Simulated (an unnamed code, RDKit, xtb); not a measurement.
**C4H14Si2: which of the isomers drawn lies lowest?**

Which of a sample of isomers of C4H14Si2 is the most stable in the gas at 298.15 K, and what are its properties? The sample is small against all isomers, and the most stable one of this formula need not be in it.

The funnel: GFN2-xTB relaxations, single points with a density functional, relaxations at r2SCAN-D4/def2-SVP, harmonic vibrations (at GFN2-xTB), and a last energy at a higher level. All values are calculated.

### 1 Possible bonding patterns

Isomers were taken from a list of plausible structures; this is a sample, not all of them. That gives 11 candidates.

```csv
label,SMILES,spin
c037,CC(C)(C)[SiH2][SiH3],singlet
c127,CC(C)[Si@H](C)[SiH3],singlet
c341,CC(C)[SiH2]C[SiH3],singlet
c365,CC[SiH2][C@H](C)[SiH3],singlet
c390,CCCC([SiH3])[SiH3],singlet
c569,CC[SiH2]CC[SiH3],singlet
c726,C[SiH2][SiH2]C(C)C,singlet
c771,CCC[SiH2]C[SiH3],singlet
c861,CC[C@@H]([SiH3])C[SiH3],singlet
c914,C[SiH2]CCC[SiH3],singlet
c954,CC[Si@H](C)C[SiH3],singlet
```

Candidates are built by distance geometry, with a force field where one applies, in up to four conformers (letters a to d).

### 2 Cheap relaxation of all starts

All 38 starts are relaxed the same way. One of them, c569b (taken from a list of plausible isomers, embedded by distance geometry and MMFF94), in full:

File start.xyz:

```xyz
20
c569b
C      0.391910     2.489387     1.004480
C     -0.958324     1.736997     1.133243
C      0.146721    -0.981218     0.095860
C      0.027965    -2.256206    -0.743917
Si    -1.175972     0.363348    -0.144744
Si     0.439393    -2.158753    -2.542966
H      0.439623     3.272007     1.798605
H      0.528650     2.972102     0.035372
H      1.250212     1.819456     1.186729
H     -1.757162     2.433243     1.046653
H     -1.070570     1.302031     2.152454
H     -1.068688     0.903752    -1.485413
H     -2.531987    -0.261079     0.022761
H      1.116477    -0.507462    -0.048255
H      0.074597    -1.297020     1.116499
H     -1.053512    -2.664336    -0.650209
H      0.634231    -3.051096    -0.288640
H      0.375073    -3.504269    -3.186735
H     -0.503397    -1.286491    -3.289072
H      1.820367    -1.626652    -2.696796
```

Run with:

```sh
xtb start.xyz --gfn 2 --opt
```

The log of the run, cut to the lines that bear on the results:

```text
* xtb version 6.7.1
[...]
          :  # basis functions                  50          :
[...]
          :  # electrons                        38          :
[...]
          :  Hamiltonian                  GFN2-xTB          :
[...]
          :  net charge                          0          :
          :  unpaired electrons                  0          :
[...]
   *** convergence criteria satisfied after 13 iterations ***
[...]
   *** GEOMETRY OPTIMIZATION CONVERGED AFTER 8 ITERATIONS ***
[...]
   *** convergence criteria satisfied after 3 iterations ***
[...]
         ::                     SUMMARY                     ::
         :::::::::::::::::::::::::::::::::::::::::::::::::::::
         :: total energy             -19.143024039416 Eh    ::
         :: gradient norm              0.000633153600 Eh/a0 ::
         :: HOMO-LUMO gap              5.624540251657 eV    ::
         ::.................................................::
         :: SCC energy               -19.401055411213 Eh    ::
         :: -> isotropic ES            0.027937499610 Eh    ::
         :: -> anisotropic ES          0.008618810895 Eh    ::
         :: -> anisotropic XC          0.009767565808 Eh    ::
         :: -> dispersion             -0.013892448433 Eh    ::
         :: repulsion energy           0.258031371796 Eh    ::
         :: add. restraining           0.000000000000 Eh    ::
         :: total charge              -0.000000000000 e     ::
         :::::::::::::::::::::::::::::::::::::::::::::::::::::
[...]
        19        2.0000           -0.3831097             -10.4249 (HOMO)
        20                         -0.1764117              -4.8004 (LUMO)
[...]
     #   Z          covCN         q      C6AA      α(0)
     1   6          3.763    -0.097    22.395     6.746
     2   6          3.698    -0.154    23.662     6.958
     3   6          3.707    -0.153    23.619     6.947
     4   6          3.708    -0.154    23.633     6.948
     5  14          3.605     0.458    99.071    19.113
     6  14          3.639     0.442    99.066    19.089
     7   1          0.925     0.028     2.614     2.528
     8   1          0.925     0.024     2.669     2.555
     9   1          0.925     0.024     2.674     2.557
    10   1          0.924     0.011     2.875     2.652
    11   1          0.924     0.018     2.760     2.598
    12   1          0.917    -0.090     5.239     3.580
    13   1          0.916    -0.098     5.486     3.663
    14   1          0.924     0.012     2.853     2.642
[...]
     #   Z sym  total        # sym  WBO       # sym  WBO       # sym  WBO
 ---------------------------------------------------------------------------
     1   6      3.997 --     2      1.032     8      0.992     9      0.991
                             7      0.986
     2   6      3.978 --     1      1.032    10      0.989    11      0.983
                             5      0.881
     3   6      3.980 --     4      1.032    14      0.983    15      0.976
                             5      0.900
     4   6      3.977 --     3      1.032    16      0.987    17      0.980
                             6      0.906
     5  14      3.584 --     3      0.900    12      0.890    13      0.888
                             2      0.881
     6  14      3.616 --     4      0.906    20      0.899    19      0.899
                            18      0.897
     7   1      0.999 --     1      0.986
[...]
molecular dipole:
                 x           y           z       tot (Debye)
 q only:       -0.087      -0.031      -0.322
   full:        0.083      -0.009       0.233       0.630
molecular quadrupole (traceless):
[...]
          | TOTAL ENERGY              -19.143024039416 Eh   |
          | GRADIENT NORM               0.000633153600 Eh/α |
          | HOMO-LUMO GAP               5.624540251657 eV   |
           -------------------------------------------------
[...]
```

### 3 Distinct minima at GFN2-xTB

38 of the 38 relaxations converged. 38 distinct structures remain, the lowest 22 here:

```csv
label,start,SMILES after,spin,energy (kcal/mol)
c390c,drawn,CCCC([SiH3])[SiH3],singlet,0.0
c390a,drawn,CCCC([SiH3])[SiH3],singlet,0.2
c390b,drawn,CCCC([SiH3])[SiH3],singlet,0.6
c861c,drawn,CC[C@@H]([SiH3])C[SiH3],singlet,0.6
c861b,drawn,CC[C@@H]([SiH3])C[SiH3],singlet,0.9
c861a,drawn,CC[C@@H]([SiH3])C[SiH3],singlet,1.0
c861d,drawn,CC[C@@H]([SiH3])C[SiH3],singlet,1.5
c390d,drawn,CCCC([SiH3])[SiH3],singlet,2.5
c037a,drawn,CC(C)(C)[SiH2][SiH3],singlet,3.5
c771a,drawn,CCC[SiH2]C[SiH3],singlet,4.2
c771d,drawn,CCC[SiH2]C[SiH3],singlet,4.3
c341c,drawn,CC(C)[SiH2]C[SiH3],singlet,4.4
c914b,drawn,C[SiH2]CCC[SiH3],singlet,4.8
c914d,drawn,C[SiH2]CCC[SiH3],singlet,4.9
c771c,drawn,CCC[SiH2]C[SiH3],singlet,5.0
c914a,drawn,C[SiH2]CCC[SiH3],singlet,5.0
c771b,drawn,CCC[SiH2]C[SiH3],singlet,5.1
c341b,drawn,CC(C)[SiH2]C[SiH3],singlet,5.1
c341a,drawn,CC(C)[SiH2]C[SiH3],singlet,5.3
c341d,drawn,CC(C)[SiH2]C[SiH3],singlet,5.3
c914c,drawn,C[SiH2]CCC[SiH3],singlet,5.4
c365d,drawn,CC[SiH2][C@H](C)[SiH3],singlet,6.8
```

### 4 Second filter: single points

A choice of the minima (the low ones first, few conformers of a pattern, up to a cap) and the lowest that fell apart get a single point at r2SCAN-D4/def2-SVP on the tight-binding geometry, and one at HF/STO-3G for comparison. The lowest singlets are also tried as triplets at the same geometry (label ending in t). Within 30 kcal/mol but not screened, among others: c390b, c861a, c861d, c390d, c771c, c914a, c771b, c341a, c341d, c914c and 12 more. The first, c390c:

File input.yaml:

```yaml
crystal:
  periodic: [false, false, false]
  atoms:
    - {symbol: C, position_ang: [1.819511, 1.886026, 0.145392]}
    - {symbol: C, position_ang: [0.584693, 1.042547, -0.149592]}
    - {symbol: C, position_ang: [0.863581, -0.018747, -1.207728]}
    - {symbol: C, position_ang: [-0.348642, -0.895313, -1.539910]}
    - {symbol: Si, position_ang: [-1.776259, 0.080819, -2.341921]}
    - {symbol: Si, position_ang: [-0.921335, -1.962564, -0.067845]}
    - {symbol: H, position_ang: [1.600935, 2.636502, 0.901715]}
    - {symbol: H, position_ang: [2.157987, 2.395016, -0.754867]}
    - {symbol: H, position_ang: [2.631825, 1.259629, 0.508616]}
    - {symbol: H, position_ang: [-0.222703, 1.691884, -0.495148]}
    - {symbol: H, position_ang: [0.251504, 0.555743, 0.769702]}
    - {symbol: H, position_ang: [1.210219, 0.479947, -2.119022]}
    - {symbol: H, position_ang: [1.684120, -0.653744, -0.857278]}
    - {symbol: H, position_ang: [-0.011342, -1.605881, -2.305414]}
    - {symbol: H, position_ang: [-2.524027, 0.866212, -1.357461]}
    - {symbol: H, position_ang: [-1.233641, 0.987267, -3.359711]}
    - {symbol: H, position_ang: [-2.693287, -0.864946, -2.981064]}
    - {symbol: H, position_ang: [-1.667389, -1.178901, 0.919264]}
    - {symbol: H, position_ang: [-1.787425, -3.031581, -0.569138]}
    - {symbol: H, position_ang: [0.249471, -2.558272, 0.585183]}
basis:
  gaussian:
    orbitals: def2-SVP
hamiltonian:
  xc: {name: r2SCAN}
  dispersion: d4
scf:
  lower_state_search: off
total_charge: 0
```

Run with:

```sh
dft run input.yaml --threads 4 --pin off --max-ram 7830MiB --events-out events.jsonl --progress --plain --runs-dir runs
```

The log of the run, cut to the lines that bear on the results:

```text
Warning: RAYON_NUM_THREADS=4 ignored (pool sized by the plan → 4); use --threads N
Functional definition: r2SCAN
  name "r2SCAN"
[...]
1836 factors; their error is unknown
[...]
mean field -20119.21982910 eV, -739.3676914224 hartree, gradient 6.8e-6 eV, S^2 0.000000; 0 other end points of the search recorded, 0 dependent functions left out
reference -20119.21984243 eV, -739.3676919122 hartree; 33, 33 occupied and 129, 129 virtual orbitals, 1836 factors
Total energy: -20119.35585386 eV, -739.3726902403 hartree
Checks for a lower state left out: stability, starts, cluster_reference, orbital_swaps, neighbouring_geometries, increment
```

Wall time 2.8 s (4 threads of Arm Neoverse V1, shared host); peak memory 0.23 GiB.

Relative energies in kcal/mol, each column from its lowest structure that stays in one piece:

```csv
label,SMILES,spin,GFN2-xTB,HF/STO-3G,r2SCAN-D4/def2-SVP
c954c,CC[Si@H](C)C[SiH3],singlet,9.6,0.0,0.0
c771a,CCC[SiH2]C[SiH3],singlet,4.2,9.4,8.8
c771d,CCC[SiH2]C[SiH3],singlet,4.3,10.6,9.2
c341c,CC(C)[SiH2]C[SiH3],singlet,4.4,11.3,9.9
c341b,CC(C)[SiH2]C[SiH3],singlet,5.1,10.7,10.4
c914d,C[SiH2]CCC[SiH3],singlet,4.9,11.6,12.8
c365c,CC[SiH2][C@H](C)[SiH3],singlet,6.9,13.8,13.0
c914b,C[SiH2]CCC[SiH3],singlet,4.8,10.4,13.0
c365d,CC[SiH2][C@H](C)[SiH3],singlet,6.8,13.6,13.4
c569a,CC[SiH2]CC[SiH3],singlet,7.7,13.6,15.6
c569b,CC[SiH2]CC[SiH3],singlet,7.7,13.4,16.4
c037a,CC(C)(C)[SiH2][SiH3],singlet,3.5,18.0,17.8
c390a,CCCC([SiH3])[SiH3],singlet,0.2,21.6,19.6
c390c,CCCC([SiH3])[SiH3],singlet,0.0,22.4,19.7
c861b,CC[C@@H]([SiH3])C[SiH3],singlet,0.9,24.5,23.3
c861c,CC[C@@H]([SiH3])C[SiH3],singlet,0.6,24.4,23.4
c954ct,CC[Si@H](C)C[SiH3],triplet,–,–,174.1
c771at,CCC[SiH2]C[SiH3],triplet,–,–,181.5
```

Measured from c954c, GFN2-xTB misplaces c861c by 32 kcal/mol against r2SCAN-D4/def2-SVP, so minima dropped on its energies alone could hide the lowest isomer.

### 5 Third filter: density-functional geometries

6 candidates are relaxed at r2SCAN-D4/def2-SVP (chosen among the lowest in one piece, one conformer a pattern). The first, c954c:

File input.yaml:

```yaml
crystal:
  periodic: [false, false, false]
  atoms:
    - {symbol: C, position_ang: [0.691206, 0.601567, -1.655440]}
    - {symbol: C, position_ang: [0.719335, -0.414334, -0.519583]}
    - {symbol: C, position_ang: [0.041838, -1.105655, 2.426041]}
    - {symbol: C, position_ang: [-1.645530, 1.055121, 0.935946]}
    - {symbol: Si, position_ang: [0.089786, 0.289831, 1.137139]}
    - {symbol: Si, position_ang: [-3.008455, -0.086025, 0.265230]}
    - {symbol: H, position_ang: [1.088635, 0.172655, -2.574522]}
    - {symbol: H, position_ang: [-0.327299, 0.930902, -1.847827]}
    - {symbol: H, position_ang: [1.288170, 1.475159, -1.402776]}
    - {symbol: H, position_ang: [1.741485, -0.776426, -0.396310]}
    - {symbol: H, position_ang: [0.119930, -1.280247, -0.806191]}
    - {symbol: H, position_ang: [1.023183, 1.342316, 1.594498]}
    - {symbol: H, position_ang: [-0.321887, -0.741987, 3.381669]}
    - {symbol: H, position_ang: [1.028576, -1.526690, 2.590371]}
    - {symbol: H, position_ang: [-0.612132, -1.913361, 2.111759]}
    - {symbol: H, position_ang: [-1.965382, 1.440835, 1.904160]}
    - {symbol: H, position_ang: [-1.567910, 1.923604, 0.281759]}
    - {symbol: H, position_ang: [-4.265429, 0.664532, 0.158338]}
    - {symbol: H, position_ang: [-3.214969, -1.220426, 1.169638]}
    - {symbol: H, position_ang: [-2.652765, -0.584930, -1.066359]}
basis:
  gaussian:
    orbitals: def2-SVP
hamiltonian:
  xc: {name: r2SCAN}
  dispersion: d4
scf:
  lower_state_search: "off"
relax:
  f_tol: 0.006
```

Run with:

```sh
dft run input.yaml --threads 4 --pin off --max-ram 7830MiB --events-out events.jsonl --progress --plain --runs-dir runs
```

The log of the run, cut to the lines that bear on the results:

```text
Warning: RAYON_NUM_THREADS=4 ignored (pool sized by the plan → 4); use --threads N
[...]
Functional definition: r2SCAN
  name "r2SCAN"
[...]
1836 factors; their error is unknown
[...]
mean field -20120.07588088 eV, -739.3991507452 hartree, gradient 3.8e-6 eV, S^2 0.000000; 0 other end points of the search recorded, 0 dependent functions left out
[...]
reference -20120.07589421 eV, -739.3991512349 hartree; 33, 33 occupied and 129, 129 virtual orbitals, 1836 factors
relax step   1: F+E_penalty+E_count = -20120.21095128 eV  Δ(F+E_penalty+E_count) = +0.000e0 eV  max|allowed force component| = 8.199e-1 eV/Å  Δτ_max = 0.0000 Å  (18 SCF iters, accepted)
[...]
relax step   3: F+E_penalty+E_count = -20120.30726610 eV  Δ(F+E_penalty+E_count) = -8.454e-3 eV  max|allowed force component| = 7.187e-2 eV/Å  Δτ_max = 0.0195 Å  (20 SCF iters, accepted)
[...]
Atom 11 at     1.026936     1.350693     1.579576 Å, force    -0.000516    -0.000381     0.000045 eV/Å
Atom 12 at    -0.309467    -0.701781     3.413805 Å, force     0.000614    -0.000528    -0.000034 eV/Å
Atom 13 at     1.055601    -1.501563     2.600872 Å, force    -0.000820     0.000028     0.000269 eV/Å
Atom 14 at    -0.615450    -1.912958     2.145550 Å, force     0.000469     0.000217     0.000893 eV/Å
Atom 15 at    -1.967663     1.413981     1.934653 Å, force     0.000800    -0.000647    -0.001643 eV/Å
Atom 16 at    -1.555869     1.936684     0.298839 Å, force     0.000523    -0.001325     0.000796 eV/Å
Atom 17 at    -4.303597     0.634191     0.208347 Å, force     0.002515    -0.000679     0.000516 eV/Å
Atom 18 at    -3.142076    -1.302476     1.076267 Å, force     0.000321     0.004127    -0.001208 eV/Å
Atom 19 at    -2.647536    -0.493376    -1.147685 Å, force    -0.000421     0.002323     0.003276 eV/Å
Dipole moment:     0.082119     0.006263     0.035836 e Å
Checks for a lower state left out: stability, starts, cluster_reference, orbital_swaps, neighbouring_geometries, increment
```

It took 34 s on 4 threads of Arm Neoverse V1, shared host; peak memory 0.24 GiB.

Energy change by step (eV): 0.0000, -0.0879, -0.0963, -0.0967, -0.0969, -0.0970, -0.0971, -0.0971, -0.0971, -0.0972, -0.0972.

After the run. Some bond lengths: C1–C2 1.531 Å, C2–Si5 1.890 Å, C3–Si5 1.881 Å, C4–Si5 1.892 Å, C4–Si6 1.880 Å, C1–H7 1.102 Å, C1–H8 1.103 Å, C1–H9 1.103 Å, C2–H10 1.106 Å, C2–H11 1.107 Å, Si5–H12 1.502 Å, C3–H13 1.102 Å, C3–H14 1.102 Å, C3–H15 1.102 Å, C4–H16 1.106 Å, C4–H17 1.106 Å. Some angles: C1–C2–Si5 114.6°, C2–Si5–C3 110.4°, C2–Si5–C4 110.4°, C3–Si5–C4 110.5°, Si5–C4–Si6 116.5°, C1–C2–H10 110.3°, C1–C2–H11 110.2°, Si5–C2–H10 107.6°, Si5–C2–H11 108.4°, C2–C1–H7 112.0°.

### 6 The relaxed candidates

```csv
label,spin,r2SCAN-D4/def2-SVP (kcal/mol),"r2SCAN-D4/def2-SVP, relaxed (kcal/mol)",time
c954c,singlet,0.0,0.0,34 s
c771a,singlet,8.8,9.0,34 s
c341c,singlet,9.9,10.0,25 s
c365c,singlet,13.0,12.8,30 s
c914d,singlet,12.8,12.8,27 s
c569a,singlet,15.6,15.5,31 s
```

c954c: Some bond lengths: C1–C2 1.531 Å, C2–Si5 1.890 Å, C3–Si5 1.881 Å, C4–Si5 1.892 Å, C4–Si6 1.880 Å, C1–H7 1.102 Å, C1–H8 1.103 Å, C1–H9 1.103 Å, C2–H10 1.106 Å, C2–H11 1.107 Å, Si5–H12 1.502 Å, C3–H13 1.102 Å, C3–H14 1.102 Å, C3–H15 1.102 Å, C4–H16 1.106 Å, C4–H17 1.106 Å. Some angles: C1–C2–Si5 114.6°, C2–Si5–C3 110.4°, C2–Si5–C4 110.4°, C3–Si5–C4 110.5°, Si5–C4–Si6 116.5°, C1–C2–H10 110.3°, C1–C2–H11 110.2°, Si5–C2–H10 107.6°, Si5–C2–H11 108.4°, C2–C1–H7 112.0°.

c771a: Some bond lengths: C1–C2 1.526 Å, C2–C3 1.534 Å, C3–Si5 1.888 Å, C4–Si5 1.889 Å, C4–Si6 1.882 Å, C1–H7 1.103 Å, C1–H8 1.102 Å, C1–H9 1.103 Å, C2–H10 1.106 Å, C2–H11 1.106 Å, C3–H12 1.106 Å, C3–H13 1.107 Å, Si5–H14 1.499 Å, Si5–H15 1.498 Å, C4–H16 1.105 Å, C4–H17 1.105 Å. Some angles: C1–C2–C3 113.1°, C2–C3–Si5 114.5°, C3–Si5–C4 111.4°, Si5–C4–Si6 115.5°, C1–C2–H10 109.5°, C1–C2–H11 109.2°, C3–C2–H10 109.5°, C3–C2–H11 109.6°, C2–C1–H7 111.0°, C2–C1–H8 111.7°.

c341c: Some bond lengths: C1–C2 1.533 Å, C2–C3 1.533 Å, C2–Si5 1.898 Å, C4–Si5 1.888 Å, C4–Si6 1.882 Å, C1–H7 1.102 Å, C1–H8 1.104 Å, C1–H9 1.104 Å, C2–H10 1.109 Å, C3–H11 1.102 Å, C3–H12 1.104 Å, C3–H13 1.104 Å, Si5–H14 1.498 Å, Si5–H15 1.500 Å, C4–H16 1.105 Å, C4–H17 1.105 Å. Some angles: C1–C2–C3 111.5°, C1–C2–Si5 110.9°, C3–C2–Si5 111.7°, C2–Si5–C4 112.1°, Si5–C4–Si6 115.6°, C1–C2–H10 108.1°, C3–C2–H10 108.3°, Si5–C2–H10 106.1°, C2–C1–H7 112.1°, C2–C1–H8 111.1°.

c365c: Some bond lengths: C1–C2 1.532 Å, C3–C4 1.542 Å, C2–Si5 1.889 Å, C3–Si5 1.896 Å, C3–Si6 1.889 Å, C1–H7 1.102 Å, C1–H8 1.103 Å, C1–H9 1.103 Å, C2–H10 1.106 Å, C2–H11 1.106 Å, Si5–H12 1.499 Å, Si5–H13 1.501 Å, C3–H14 1.109 Å, C4–H15 1.103 Å, C4–H16 1.103 Å, C4–H17 1.103 Å. Some angles: C1–C2–Si5 114.3°, C4–C3–Si5 111.2°, C4–C3–Si6 111.5°, Si5–C3–Si6 112.6°, C2–Si5–C3 112.7°, C1–C2–H10 110.4°, C1–C2–H11 110.4°, Si5–C2–H10 108.6°, Si5–C2–H11 107.3°, C2–C1–H7 111.7°.

### 7 Are they minima? Harmonic frequencies

The lowest few in one piece go on as finalists (c365c, c914d, c569a drop out). In this search the thermal terms come from GFN2-xTB at its own nearest minimum. The first, c954c:

File start.xyz:

```xyz
20
c954c
C      0.691210     0.595370    -1.660766
C      0.682442    -0.417955    -0.512700
C      0.047533    -1.084386     2.443709
C     -1.636767     1.044180     0.946424
Si     0.079454     0.271335     1.140176
Si    -2.982553    -0.067052     0.246919
H      1.081876     0.157658    -2.593965
H     -0.323177     0.968493    -1.879169
H      1.317134     1.471519    -1.422512
H      1.698095    -0.826221    -0.354194
H      0.054258    -1.289893    -0.776609
H      1.026936     1.350693     1.579576
H     -0.309467    -0.701781     3.413805
H      1.055601    -1.501563     2.600872
H     -0.615450    -1.912958     2.145550
H     -1.967663     1.413981     1.934653
H     -1.555869     1.936684     0.298839
H     -4.303597     0.634191     0.208347
H     -3.142076    -1.302476     1.076267
H     -2.647536    -0.493376    -1.147685
```

Run with:

```sh
xtb start.xyz --gfn 2 --ohess tight
```

The log of the run, cut to the lines that bear on the results:

```text
* xtb version 6.7.1
[...]
          :  # basis functions                  50          :
[...]
          :  # electrons                        38          :
[...]
          :  Hamiltonian                  GFN2-xTB          :
[...]
          :  net charge                          0          :
          :  unpaired electrons                  0          :
[...]
   *** convergence criteria satisfied after 13 iterations ***
[...]
   *** GEOMETRY OPTIMIZATION CONVERGED AFTER 6 ITERATIONS ***
[...]
   *** convergence criteria satisfied after 3 iterations ***
[...]
         ::                     SUMMARY                     ::
         :::::::::::::::::::::::::::::::::::::::::::::::::::::
         :: total energy             -19.140068637672 Eh    ::
         :: gradient norm              0.000254903727 Eh/a0 ::
         :: HOMO-LUMO gap              5.620828551723 eV    ::
         ::.................................................::
         :: SCC energy               -19.406822405793 Eh    ::
         :: -> isotropic ES            0.030386322087 Eh    ::
         :: -> anisotropic ES          0.008648938702 Eh    ::
         :: -> anisotropic XC          0.010558782827 Eh    ::
         :: -> dispersion             -0.014524020455 Eh    ::
         :: repulsion energy           0.266753768121 Eh    ::
         :: add. restraining           0.000000000000 Eh    ::
         :: total charge               0.000000000000 e     ::
         :::::::::::::::::::::::::::::::::::::::::::::::::::::
[...]
        19        2.0000           -0.3833283             -10.4309 (HOMO)
        20                         -0.1767668              -4.8101 (LUMO)
[...]
molecular dipole:
                 x           y           z       tot (Debye)
 q only:       -0.020       0.064       0.093
   full:        0.046       0.001       0.061       0.194
molecular quadrupole (traceless):
[...]
          | TOTAL ENERGY              -19.140068637697 Eh   |
          | TOTAL ENTHALPY            -18.966827593294 Eh   |
          | TOTAL FREE ENERGY         -19.015414967573 Eh   |
          | GRADIENT NORM               0.000254969812 Eh/α |
[...]
```

### 8 Zero-point energy and free-energy terms

As xtb prints them, at 298.15 K, with its own treatment of low modes:

```csv
label,SMILES,spin,lowest mode (cm⁻¹),zero-point (kcal/mol),G − E (kcal/mol)
c954c,CC[Si@H](C)C[SiH3],singlet,48,101.1,78.2
c771a,CCC[SiH2]C[SiH3],singlet,43,100.5,78.0
c341c,CC(C)[SiH2]C[SiH3],singlet,49,100.4,78.1
```

(Continued in part 2 of 2.)
